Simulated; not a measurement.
# RbOs2: candidate structures, part 3 of 3

2 trial structures of RbOs2 are relaxed, then compared.

DFT PBE, scalar-relativistic, plane waves, PAW. The steps go on from the part before.

### 9 The relaxation (candidate B)

The input, input.yaml:

```yaml
crystal:
  lattice:
    - [0.0, 3.2114238022, 3.2114238022]
    - [3.2114238022, 0.0, 3.2114238022]
    - [3.2114238022, 3.2114238022, 0.0]
  atoms:
    - { symbol: Rb, position: [0.0, 0.0, 0.0] }
    - { symbol: Os, position: [0.25, 0.25, 0.25] }
    - { symbol: Os, position: [0.75, 0.75, 0.75] }
basis:
  ecutwfc: 420
kpoints:
  mp_grid: { grid: [12, 12, 12] }
hamiltonian:
  xc: pbe
scf:
  occupations: { method: gaussian, width: 0.1 }
output:
  forces: true
  stress: true
  eigenvalues: true
relax:
  adjacent_minimum: "off"
  f_tol: 0.01
  max_steps: 80
  cell: { stress_tol: 0.05 }
```

Launch:

```console
$ dft run input.yaml --threads 1 --pin off --max-ram 2560MiB --backend cpu --events-out ev --progress --plain --runs-dir out
```

Standard output:

```text
Warning: RAYON_NUM_THREADS=1 ignored (pool sized by the plan → 1); use --threads N
Engine: dft, aarch64-unknown-linux-gnu
Pseudopotentials: kind: paw
Pseudopotential: Rb, paw, valence charge 9, recommended cutoff 420 eV (normal), Rb.paw
Pseudopotential: Os, paw, valence charge 16, recommended cutoff 420 eV (normal), Os.paw
Functional definition: PBE
  parameter kappa = 0.804
  parameter beta = 0.06672455060314922
  exchange = pbe_x(kappa = kappa, mu = beta*pi^2/3)
  correlation = pbe_c(beta = beta)
Crystal: 3 atoms, lattice volume = 66.240 Å³
Basis set: ecut = 420 eV, 1291 PW (Γ), exchange–correlation on 64×64×64 points (8 copies of the dense FFT grid, shifted against one another)
Bands: 25, of which v1, the nominal top of the filled ones, is band 21 counted from 1 (20 counted from 0)
Symmetry: 48 space group operations
Space group: Fm-3m (ITA 225), of the structure as read, at distance tolerance 4.0e-5 Å
k-points: 72 of 1728
Non-local potential: Rb, projectors of the file, l = 0: 3, l = 1: 2, l = 2: 2
Non-local potential: Os, projectors of the file, l = 0: 3, l = 1: 2, l = 2: 2, l = 3: 1
PAW form: soft (Blöchl's): semilocal exchange-correlation on the pseudo side does not see the compensation charge
PAW one-centre angular grid: Rb, 110 points (default); XC on 64 Gauss nodes
PAW one-centre angular grid: Os, 590 points (default); XC on 64 Gauss nodes
Initial density: superposition of atomic densities (neutral atoms: chi_scale 0, normalization atom), corrected by the library's trained network
Initial wavefunctions: pseudopotential atomic-orbital guess
Functional: x = pbe(κ = 0.804, μ = 0.2195149727645171), c = pbe(β = 0.06672455060314922)
SCF iter   1: F=—  HF=-26024.840365 eV  |F-HF|=—  |Δ(HF+E_count)|=         —  Δρ=1.17e-2  dr2=1.16e-1  ethr=1.77e-3  ⟨swp⟩=6.0  Hψ=7939  notcnv=0
preconditioner: auto → LDOS  [metal: Δε(μ)=0.007 eV  Ē_g=5.644 eV  σ=0.100 eV  W_gap=0.04  n_scr=14 (ndim 8)  ℏωp=21.9 eV  f_vac=0.023  D(μ)=8.12/eV (n_scr^D=112)  β→1.0]
SCF iter   2: F=—  HF=-26024.820684 eV  |F-HF|=—  |Δ(HF+E_count)|=   1.97e-2  Δρ=3.91e-3  dr2=5.43e-3  ethr=2.82e-4  ⟨swp⟩=2.0  Hψ=3312  notcnv=0
SCF iter   3: F=—  HF=-26024.824116 eV  |F-HF|=—  |Δ(HF+E_count)|=   3.43e-3  Δρ=1.79e-3  dr2=3.31e-3  ethr=1.32e-5  ⟨swp⟩=2.0  Hψ=3281  notcnv=0
SCF iter   4: F=—  HF=-26024.823468 eV  |F-HF|=—  |Δ(HF+E_count)|=   6.48e-4  Δρ=4.02e-4  dr2=1.88e-4  ethr=8.06e-6  ⟨swp⟩=2.0  Hψ=2380  notcnv=0
SCF iter   5: F=—  HF=-26024.823432 eV  |F-HF|=—  |Δ(HF+E_count)|=   3.54e-5  Δρ=1.18e-4  dr2=1.88e-5  ethr=4.58e-7  ⟨swp⟩=2.0  Hψ=2485  notcnv=0
SCF iter   6: F=—  HF=-26024.823431 eV  |F-HF|=—  |Δ(HF+E_count)|=   1.19e-6  Δρ=1.22e-5  dr2=6.41e-8  ethr=2.44e-10  ⟨swp⟩=5.2  Hψ=9870  notcnv=0
SCF iter   7: F=-26024.823431 eV  HF=-26024.823431 eV  |F-HF|=4.56e-9  |Δ(HF+E_count)|=   1.82e-7  Δρ=2.28e-6  dr2=1.91e-9  ethr=1.56e-10  ⟨swp⟩=2.7  Hψ=6197  notcnv=0
SCF 1 converged in 7 iterations: F = -26024.823431 eV  dr2 = 1.91e-9
relax step   1: F+E_penalty+E_count = -26024.82343115 eV  Δ(F+E_penalty+E_count) = +0.000e0 eV  max|allowed force component| = 3.701e-17 eV/Å  Δτ_max = 0.0000 Å  P = -3.417 GPa  Ω = 66.240 Å³  (7 SCF iters, dr2 threshold 1.00e-7 eV, accepted)
Crystal: 3 atoms, lattice volume = 61.043 Å³
Basis set: ecut = 420 eV, 1243 PW (Γ), exchange–correlation on 64×64×64 points (8 copies of the dense FFT grid, shifted against one another)
Initial density: handed on by an earlier stage of this run
Initial wavefunctions: those handed on with the density
iter 1 solved again at ethr=4.98e-5 eV; its pass at ethr=3.10e-3 eV (dr2=2.04e-2 eV) is discarded
SCF iter   1: F=—  HF=-26024.862855 eV  |F-HF|=—  |Δ(HF+E_count)|=         —  Δρ=5.15e-3  dr2=2.11e-2  ethr=4.98e-5  ⟨swp⟩=1.3  Hψ=9232  notcnv=0
preconditioner: auto → Kerker (q_TF=auto, 2.553 Å⁻¹)  [metal: Δε(μ)=0.004 eV  Ē_g=5.997 eV  σ=0.100 eV  W_gap=0.02  n_scr=14 (ndim 8)  ℏωp=22.8 eV  f_vac=0.002  D(μ)=6.34/eV (n_scr^D=64)]
SCF iter   2: F=—  HF=-26024.858435 eV  |F-HF|=—  |Δ(HF+E_count)|=   4.42e-3  Δρ=3.01e-3  dr2=7.94e-3  ethr=4.98e-5  ⟨swp⟩=1.1  Hψ=1810  notcnv=0
SCF iter   3: F=—  HF=-26024.855705 eV  |F-HF|=—  |Δ(HF+E_count)|=   2.73e-3  Δρ=5.33e-4  dr2=1.26e-4  ethr=1.94e-5  ⟨swp⟩=2.1  Hψ=2588  notcnv=0
SCF iter   4: F=—  HF=-26024.855742 eV  |F-HF|=—  |Δ(HF+E_count)|=   3.77e-5  Δρ=1.01e-4  dr2=7.44e-6  ethr=3.08e-7  ⟨swp⟩=2.0  Hψ=2671  notcnv=0
SCF iter   5: F=—  HF=-26024.855745 eV  |F-HF|=—  |Δ(HF+E_count)|=   2.34e-6  Δρ=3.03e-5  dr2=8.85e-7  ethr=1.81e-8  ⟨swp⟩=2.3  Hψ=2904  notcnv=0
SCF iter   6: F=-26024.855745 eV  HF=-26024.855745 eV  |F-HF|=4.46e-8  |Δ(HF+E_count)|=   3.96e-7  Δρ=1.08e-5  dr2=1.39e-7  ethr=7.32e-10  ⟨swp⟩=6.9  Hψ=7861  notcnv=0
SCF 2 converged in 6 iterations: F = -26024.855745 eV  dr2 = 1.39e-7
relax step   2: F+E_penalty+E_count = -26024.85574519 eV  Δ(F+E_penalty+E_count) = -3.231e-2 eV  max|allowed force component| = 3.516e-16 eV/Å  Δτ_max = 0.0000 Å  P = +1.989 GPa  Ω = 61.043 Å³  energy of the carried Pulay correction = +8.291e-4 eV  (6 SCF iters, dr2 threshold 3.00e-7 eV, accepted)
Crystal: 3 atoms, lattice volume = 62.858 Å³
iter 1 solved again at ethr=7.75e-6 eV; its pass at ethr=3.10e-3 eV (dr2=3.18e-3 eV) is discarded
SCF iter   1: F=—  HF=-26024.865880 eV  |F-HF|=—  |Δ(HF+E_count)|=         —  Δρ=1.93e-3  dr2=3.17e-3  ethr=7.75e-6  ⟨swp⟩=1.3  Hψ=9073  notcnv=0
preconditioner: auto → Kerker (q_TF=auto, 2.541 Å⁻¹)  [metal: Δε(μ)=0.002 eV  Ē_g=5.884 eV  σ=0.100 eV  W_gap=0.01  n_scr=14 (ndim 8)  ℏωp=22.5 eV  f_vac=0.006  D(μ)=7.14/eV (n_scr^D=112)]
SCF iter   2: F=—  HF=-26024.865218 eV  |F-HF|=—  |Δ(HF+E_count)|=   6.62e-4  Δρ=1.13e-3  dr2=1.18e-3  ethr=7.74e-6  ⟨swp⟩=1.1  Hψ=1810  notcnv=0
SCF iter   3: F=—  HF=-26024.864811 eV  |F-HF|=—  |Δ(HF+E_count)|=   4.07e-4  Δρ=2.05e-4  dr2=2.05e-5  ethr=2.89e-6  ⟨swp⟩=2.0  Hψ=2600  notcnv=0
SCF iter   4: F=—  HF=-26024.864822 eV  |F-HF|=—  |Δ(HF+E_count)|=   1.10e-5  Δρ=3.55e-5  dr2=9.35e-7  ethr=4.99e-8  ⟨swp⟩=2.0  Hψ=2667  notcnv=0
iter 5 did not close the SCF: its close was put off for the readings that it lacked (scf_convergence_deferred on its scf_iter line)
SCF iter   5: F=-26024.864822 eV  HF=-26024.864822 eV  |F-HF|=3.63e-8  |Δ(HF+E_count)|=   4.05e-7  Δρ=1.03e-5  dr2=1.12e-7  ethr=2.28e-9  ⟨swp⟩=2.6  Hψ=2970  notcnv=0
SCF iter   6: F=-26024.864822 eV  HF=-26024.864822 eV  |F-HF|=7.22e-9  |Δ(HF+E_count)|=   5.63e-8  Δρ=4.02e-6  dr2=2.02e-8  ethr=2.74e-10  ⟨swp⟩=2.9  Hψ=6315  notcnv=0
SCF 3 converged in 6 iterations: F = -26024.864822 eV  dr2 = 2.02e-8
relax step   3: F+E_penalty+E_count = -26024.86482212 eV  Δ(F+E_penalty+E_count) = -9.077e-3 eV  max|allowed force component| = 1.280e-16 eV/Å  Δτ_max = 0.0000 Å  P = -0.258 GPa  Ω = 62.858 Å³  energy of the carried Pulay correction = +5.320e-4 eV  (6 SCF iters, dr2 threshold 3.00e-7 eV, accepted)
Crystal: 3 atoms, lattice volume = 62.635 Å³
iter 1 solved again at ethr=1.05e-7 eV; its pass at ethr=3.10e-3 eV (dr2=4.32e-5 eV) is discarded
SCF iter   1: F=—  HF=-26024.865056 eV  |F-HF|=—  |Δ(HF+E_count)|=         —  Δρ=2.30e-4  dr2=4.44e-5  ethr=1.05e-7  ⟨swp⟩=2.1  Hψ=8923  notcnv=0
preconditioner: auto → Kerker (q_TF=auto, 2.542 Å⁻¹)  [metal: Δε(μ)=0.004 eV  Ē_g=5.889 eV  σ=0.100 eV  W_gap=0.02  n_scr=14 (ndim 8)  ℏωp=22.5 eV  f_vac=0.006  D(μ)=7.01/eV (n_scr^D=112)]
SCF iter   2: F=—  HF=-26024.865048 eV  |F-HF|=—  |Δ(HF+E_count)|=   7.67e-6  Δρ=1.33e-4  dr2=1.63e-5  ethr=1.05e-7  ⟨swp⟩=1.2  Hψ=1816  notcnv=0
SCF iter   3: F=—  HF=-26024.865043 eV  |F-HF|=—  |Δ(HF+E_count)|=   5.76e-6  Δρ=2.36e-5  dr2=3.00e-7  ethr=3.99e-8  ⟨swp⟩=2.0  Hψ=2596  notcnv=0
iter 4 did not close the SCF: its close was put off for the readings that it lacked (scf_convergence_deferred on its scf_iter line)
SCF iter   4: F=-26024.865043 eV  HF=-26024.865043 eV  |F-HF|=1.41e-9  |Δ(HF+E_count)|=   3.22e-8  Δρ=4.08e-6  dr2=1.03e-8  ethr=7.31e-10  ⟨swp⟩=2.0  Hψ=2693  notcnv=0
iter 5 did not close the SCF: its close was put off for the readings that it lacked (scf_convergence_deferred on its scf_iter line)
SCF iter   5: F=-26024.865043 eV  HF=-26024.865043 eV  |F-HF|=4.98e-10  |Δ(HF+E_count)|=   3.37e-9  Δρ=1.12e-6  dr2=9.22e-10  ethr=2.51e-11  ⟨swp⟩=2.0  Hψ=2636  notcnv=0
SCF iter   6: F=-26024.865043 eV  HF=-26024.865043 eV  |F-HF|=6.55e-11  |Δ(HF+E_count)|=  5.89e-10  Δρ=3.48e-7  dr2=1.41e-10  ethr=2.25e-12  ⟨swp⟩=1.2  Hψ=4716  notcnv=0
SCF 4 converged in 6 iterations: F = -26024.865043 eV  dr2 = 1.41e-10
relax step   4: F+E_penalty+E_count = -26024.86504259 eV  Δ(F+E_penalty+E_count) = -2.205e-4 eV  max|allowed force component| = 7.710e-17 eV/Å  Δτ_max = 0.0000 Å  P = -0.006 GPa  Ω = 62.635 Å³  energy of the carried Pulay correction = +5.680e-4 eV  (6 SCF iters, dr2 threshold 1.67e-7 eV, accepted)
Basis set: ecut = 420 eV, 1243 PW (Γ), exchange–correlation on 60×60×60 points (8 copies of the dense FFT grid, shifted against one another)
Initial wavefunctions: pseudopotential atomic-orbital guess (no wavefunctions were taken with the density)
iter 1 solved again at ethr=3.07e-7 eV; its pass at ethr=3.10e-3 eV (dr2=1.26e-4 eV) is discarded
SCF iter   1: F=—  HF=-26024.864380 eV  |F-HF|=—  |Δ(HF+E_count)|=         —  Δρ=9.95e-5  dr2=8.95e-7  ethr=3.07e-7  ⟨swp⟩=3.5  Hψ=13260  notcnv=0
preconditioner: auto → Kerker (q_TF=auto, 2.542 Å⁻¹)  [metal: Δε(μ)=0.011 eV  Ē_g=5.891 eV  σ=0.100 eV  W_gap=0.06  n_scr=14 (ndim 8)  ℏωp=22.5 eV  f_vac=0.007  D(μ)=7.01/eV (n_scr^D=112)]
SCF iter   2: F=—  HF=-26024.864372 eV  |F-HF|=—  |Δ(HF+E_count)|=   7.88e-6  Δρ=5.18e-5  dr2=2.33e-7  ethr=2.18e-9  ⟨swp⟩=2.0  Hψ=2962  notcnv=0
SCF iter   3: F=—  HF=-26024.864372 eV  |F-HF|=—  |Δ(HF+E_count)|=   6.00e-8  Δρ=1.91e-6  dr2=6.11e-10  ethr=5.68e-10  ⟨swp⟩=2.3  Hψ=2679  notcnv=0
SCF iter   4: F=—  HF=-26024.864372 eV  |F-HF|=—  |Δ(HF+E_count)|=  4.95e-10  Δρ=3.95e-7  dr2=1.50e-10  ethr=1.49e-12  ⟨swp⟩=2.6  Hψ=3301  notcnv=0
iter 5 did not close the SCF: its close was put off for the readings that it lacked (scf_convergence_deferred on its scf_iter line)
SCF iter   5: F=-26024.864372 eV  HF=-26024.864372 eV  |F-HF|=3.64e-12  |Δ(HF+E_count)|=  1.82e-11  Δρ=1.25e-7  dr2=1.43e-11  ethr=1.00e-12  ⟨swp⟩=1.0  Hψ=1803  notcnv=0
SCF iter   6: F=-26024.864372 eV  HF=-26024.864372 eV  |F-HF|=0.00e0  |Δ(HF+E_count)|=    0.00e0  Δρ=4.13e-8  dr2=2.10e-12  ethr=1.00e-12  ⟨swp⟩=4.8  Hψ=7987  notcnv=0
SCF 5 converged in 6 iterations: F = -26024.864372 eV  dr2 = 2.10e-12
relax step   5: F+E_penalty+E_count = -26024.86437246 eV  Δ(F+E_penalty+E_count) = +6.701e-4 eV  max|allowed force component| = 1.388e-16 eV/Å  Δτ_max = 0.0000 Å  P = +0.004 GPa  Ω = 62.635 Å³  stress off target by 4.15e-3 GPa  SCF on the basis re-selected at this cell (its energy is not comparable with the rows above)  (6 SCF iters)
basis re-selected at this cell: Δ(F+E_penalty+E_count) = +6.701e-4 eV, ΔP = +0.010 GPa vs the last step (what re-selecting the basis moved, of the pressure what is left beyond the Pulay correction that the steps carried, after the strain that the cell walked since its last selection, with what the two solves' SCF thresholds leave and, on support functions, any second-order correction that the steps lacked; it is no measure of the basis error at this ecutwfc). The dense FFT grid was sized anew with the basis: this SCF ran on 30×30×30 points, the steps before it on 32×32×32, so part of this shift can come from that change (see relax.cell in the input reference). This SCF's stress stands 4.15e-3 GPa from its target on what of the cell is left free (relax.cell.stress_tol is 5.00e-2 GPa) and its largest allowed force component is 1.39e-16 eV/Å (relax.f_tol is 1.00e-2 eV/Å): within both
SCF converged after 6 iterations
Free energy (F): -26024.864372 eV
Harris-Foulkes:  -26024.864372 eV  (|F-HF|=0.00e0)
Internal energy: -26024.829299 eV  (E = F + TS)
E sigma→0 (E₀):  -26024.846836 eV
Entropy (-TS):   -0.035074 eV (-11.691 meV/atom)
Fermi energy:    14.236781 eV
--- Per-component energies (eV) ---
  E_band       = -445.588931
  E_kinetic    = 1326.028767
  E_local      = -3111.554578  (includes V_loc(G=0)·N_el)
  E_nonlocal   = 169.635456
  E_hartree    = 1163.707532
  E_xc         = -660.909180
  E_vxc        = -700.969960  (∫ρ·V_xc dr)
  E_paw        = -20641.861498  (= ΣΔE_a)
  E_vpaw       = -456.143504  (= ΣTr[D̂ρ^β])
  E_aug_tail   = -0.000122  (compensation charges beyond the density's cutoff)
  E_ewald      = -4269.875675
  E_smearing   = -0.035074  (= −TS)
  E_closure    = 0.000000  (closes the sum)
  Σ components = -26024.864372   (vs F -26024.864372, Δ=0.00e0)
--- Forces (eV/Å), atoms counted from 1 ---
  atom   1  Rb    -0.00000000     0.00000000     0.00000000
  atom   2  Os    -0.00000000    -0.00000000     0.00000000
  atom   3  Os     0.00000000     0.00000000    -0.00000000
  max |Σ_I F_I| component: 3.70e-17 eV/Å
--- Stress (GPa, compression-positive) ---
        0.004151       0.000000       0.000000
        0.000000       0.004151       0.000000
        0.000000       0.000000       0.004151
  P = ⅓ Tr σ = 0.0042 GPa (0.042 kbar)
--- Band table (eV; the first three rows and the last of 72) ---
  k-point 0: bands = ["-71.1005", "-71.0892", "-30.6083", "-30.6083", "-30.6083", "-30.5155", "-30.5155", "-30.5155", "-12.5721", "2.7065", "2.7065", "2.7065", "9.2995", "10.8715", "10.8715", "13.5282", "13.5282", "13.5282", "14.2688", "14.2688", "14.2688", "15.8309", "15.8309", "17.6762", "17.6762"]
  k-point 1: bands = ["-71.1003", "-71.0894", "-30.6070", "-30.6068", "-30.6068", "-30.5174", "-30.5171", "-30.5171", "-12.5678", "2.6800", "2.7121", "2.7121", "9.4545", "10.9210", "10.9210", "13.2873", "13.4808", "13.4808", "14.2915", "14.2915", "14.4756", "15.5672", "15.5672", "17.1337", "17.9796"]
  k-point 2: bands = ["-71.0997", "-71.0899", "-30.6030", "-30.6023", "-30.6023", "-30.5229", "-30.5219", "-30.5219", "-12.5559", "2.6138", "2.7275", "2.7275", "9.8867", "11.0686", "11.0686", "12.9128", "13.3533", "13.3533", "14.3491", "14.3491", "14.7160", "15.0359", "15.0359", "16.1406", "18.6067"]
  k-point 71: bands = ["-71.0948", "-71.0948", "-30.6309", "-30.6263", "-30.5634", "-30.5634", "-30.5010", "-30.5001", "-12.4869", "2.5418", "2.5418", "2.8604", "11.2614", "11.2614", "11.5500", "12.8624", "12.9502", "12.9502", "13.4619", "14.1209", "14.2759", "14.2759", "16.6677", "17.1307", "17.1307"]
--- Relaxed structure (4 steps of the walk, 4 accepted, 1 SCFs on fresh bases) ---
  F+E_penalty+E_count = -26024.86437246 eV   max|allowed force component| = 1.388e-16 eV/Å   (the final SCF, on the basis selected at the relaxed cell)
  cell:  # Å, volume = 62.6347 Å³
    - [-2.9935310836965585e-34, 3.152064204866576, 3.152064204866576]
    - [3.152064204866576, -4.060374445009669e-35, 3.152064204866576]
    - [3.152064204866576, 3.152064204866576, 5.59694771738375e-34]
  atoms:
    - { symbol: Rb, position: [4.389559927337313e-34, -7.6629888674579275e-34, -4.947625420945662e-34] }
    - { symbol: Os, position: [0.25, 0.25, 0.25] }
    - { symbol: Os, position: [0.75, 0.75, 0.75] }
```

Run time: 38 s. Hardware: 1 thread of Arm Neoverse V1, shared host; peak memory 0.4 GiB.

Relaxation path:

```
step  energy from step 1 (eV/cell)  largest force component (eV/Å)  pressure (GPa)  volume (Å³)
   1                        0.0000                          0.0000           -3.42        66.24
   2                       -0.0323                          0.0000            1.99        61.04
   3                       -0.0414                          0.0000           -0.26        62.86
   4                       -0.0416                          0.0000           -0.01        62.63
   5                       -0.0409                          0.0000            0.00        62.63
```

Step 1 is the start. Step 5 repeats the geometry before it on a plane-wave basis chosen anew for that cell, so its energy need not be comparable with the rows above.

Lengths and angles in the start's conventional setting:

|  | before | after | change |
| --- | --- | --- | --- |
| a (Å) | 6.423 | 6.304 | -1.8 % |
| b (Å) | 6.423 | 6.304 | -1.8 % |
| c (Å) | 6.423 | 6.304 | -1.8 % |
| volume (Å³/atom) | 22.08 | 20.88 | -5.4 % |
| shortest distance (Å) | 2.781 | 2.730 | -1.8 % |
| space group (0.01 Å) | Fm-3m | Fm-3m | same |

The run keeps the 48 symmetry operations of the start, so it could not have lowered the symmetry.

### 10 Variant: occupations.method tetrahedron, width left out

Changes to input.yaml since step 9:

```diff
@@ -16,7 +16,7 @@
 scf:
-  occupations: { method: gaussian, width: 0.1 }
+  occupations: { method: tetrahedron }
 output:
   forces: true
+  eigenvalues: true
   stress: true
-  eigenvalues: true
 relax:
```

Launch:

```console
$ dft run input.yaml --threads 1 --pin off --max-ram 2560MiB --backend cpu --events-out ev --progress --plain --runs-dir out
```

Standard output, cut to the lines that bear on the results:

```text
Warning: relax: with tetrahedron occupations the Hellmann–Feynman forces and the energy need not agree along the walk (scf.occupations.method in the input reference, under Limitations); prefer a smearing scheme for the relaxation and re-run the relaxed geometry with tetrahedron [...]
Warning: output.forces, output.stress, relax.cell or npt_langevin: where a Kohn–Sham band that disperses or a degenerate level is filled in part under the method tetrahedron, the forces or the stress that this run publishes need not agree with its energy (scf.occupations.method in the [...]
Warning: RAYON_NUM_THREADS=1 ignored (pool sized by the plan → 1); use --threads N
[...]
[... 1 set-up line as earlier in the session ...]
[...]
  P = ⅓ Tr σ = 0.0033 GPa (0.033 kbar)
--- Band table (eV; the first three rows and the last of 72) ---
[... band rows left out ...]
[...]
--- Relaxed structure (4 steps of the walk, 4 accepted, 1 SCFs on fresh bases) ---
  F+E_penalty+E_count = -26024.84746397 eV   max|allowed force component| = 2.467e-16 eV/Å   (the final SCF, on the basis selected at the relaxed cell)
  cell:  # Å, volume = 62.5624 Å³
    - [5.095372278776348e-35, 3.1508509092020818, 3.1508509092020818]
    - [3.1508509092020818, -9.171669683800139e-34, 3.1508509092020818]
    - [3.1508509092020818, 3.1508509092020818, -3.5667604230269136e-34]
  atoms:
    - { symbol: Rb, position: [2.162399671035784e-33, -2.0570335741082373e-33, -1.2024437286721683e-33] }
    - { symbol: Os, position: [0.25, 0.25, 0.25] }
    - { symbol: Os, position: [0.7499999999999999, 0.7499999999999999, 0.7499999999999999] }
```

It took 38 s on 1 thread of Arm Neoverse V1, shared host; peak memory 0.39 GiB.

```
    run     ending        energy change  pressure (GPa)  gap (eV)  force (eV/Å)  cycles  time
 step 9  converged                    0             0.0      0.00          0.00       -  38 s
variant  converged  -0.2 meV/atom (σ→0)             0.0      0.00          0.00      41  38 s
```

Changing the smearing moves the energy by -0.2 meV/atom (σ→0 values), and the final volume goes from 62.63 to 62.56 Å³.

### 11 What came out

This closing draws on all 3 parts.

Formation energies count from the elements, computed with the same settings in runs not shown here.

| candidate | start | space group at the end | atoms | volume (Å³/atom) | energy above the lowest (meV/atom) | gap on the mesh (eV) | formation energy (eV/atom) |
| --- | --- | --- | --- | --- | --- | --- | --- |
| A | cubic Laves (C15) type (Fd-3m, No. 227) | Fd-3m | 6 | 20.08 | 0.0 | 0.00 | +1.615 |
| B | fluorite type (Fm-3m, No. 225) | Fm-3m | 3 | 20.88 | 2250.4 | 0.00 | +3.866 |

A (Fd-3m) is lowest, 2250 meV/atom under B. Other structures, not tried here, may lie lower. The lowest formation energy here, +1.62 eV/atom, is positive, so the elements lie lower than the structures tried; another structure of the compound can lie lower. Spin-orbit coupling is left out for Os.
